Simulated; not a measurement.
# Zn2SeS: the cost of one run

Computed with an electronic-structure code (DFT PBE, scalar-relativistic, plane waves, PAW, unless a step's input says otherwise).

1 further run of the same task is left out (it didn't finish).

**1. The structure to begin with**

It takes space group P3m1 (No. 156, trigonal). The conventional cell has a = 3.854 Å, b = 3.854 Å, c = 12.622 Å, α = 90.00°, β = 90.00°, γ = 120.00°. Zn (site symmetry 3m) is surrounded by 3 Se at 2.36 Å and 1 S at 2.37 Å. Around Zn (site symmetry 3m) lie 3 S at 2.36 Å and 1 Se at 2.37 Å. Zn (site symmetry 3m) is surrounded by 4 S at 2.36 to 2.37 Å. Around Zn (site symmetry 3m) lie 4 Se at 2.36 to 2.37 Å. Se (site symmetry 3m) is surrounded by 4 Zn at 2.36 to 2.37 Å. S (site symmetry 3m) is surrounded by 4 Zn at 2.36 to 2.37 Å.

Structure file:

```
CELL_PARAMETERS angstrom
3.85397 0.00000 0.00000
-1.92698 3.33763 0.00000
0.00000 0.00000 12.62240
ATOMIC_POSITIONS crystal
Zn 0.00000 0.00000 0.00000
Zn 0.00000 0.00000 0.50000
Zn 0.33333 0.66667 0.25000
Zn 0.66667 0.33333 0.75000
Se 0.00000 0.00000 0.68750
Se 0.66667 0.33333 0.93750
S 0.00000 0.00000 0.18750
S 0.33333 0.66667 0.43750
```

The start is an ordering of an alloy on its end members' structure types: elements ordered on the sites of the ZnS type, S/Se on S (P3m1, No. 156).

**2. Probe: one point on a coarse mesh**

Contents of input.yaml:

```yaml
crystal:
  lattice:
    - [3.85396635, 0.0, 0.0]
    - [-1.92698317, 3.33763276, 0.0]
    - [0.0, 0.0, 12.62239654]
  atoms:
    - { symbol: Zn, position: [0.0, 0.0, 0.0] }
    - { symbol: Zn, position: [0.0, 0.0, 0.5] }
    - { symbol: Zn, position: [0.33333333, 0.66666667, 0.25] }
    - { symbol: Zn, position: [0.66666667, 0.33333333, 0.75] }
    - { symbol: Se, position: [0.0, 0.0, 0.6875] }
    - { symbol: Se, position: [0.66666667, 0.33333333, 0.9375] }
    - { symbol: S, position: [0.0, 0.0, 0.1875] }
    - { symbol: S, position: [0.33333333, 0.66666667, 0.4375] }
basis:
  ecutwfc: 420
kpoints:
  mp_grid: { grid: [6, 6, 2] }
hamiltonian:
  xc: pbe
scf:
  occupations: { method: gaussian, width: 0.1 }
  lower_state_search: "off"
output:
  forces: true
  stress: true
  eigenvalues: true
```

The run is started by

```
dft run input.yaml --threads 1 --pin off --max-ram 2560MiB --backend cpu --events-out ev --progress --plain --runs-dir out
```

Q: Estimate wall time and peak memory on 1 thread of Intel Xeon 6975P-C (Granite Rapids), shared host.

About 5.6 s, with a peak of 0.47 GiB.
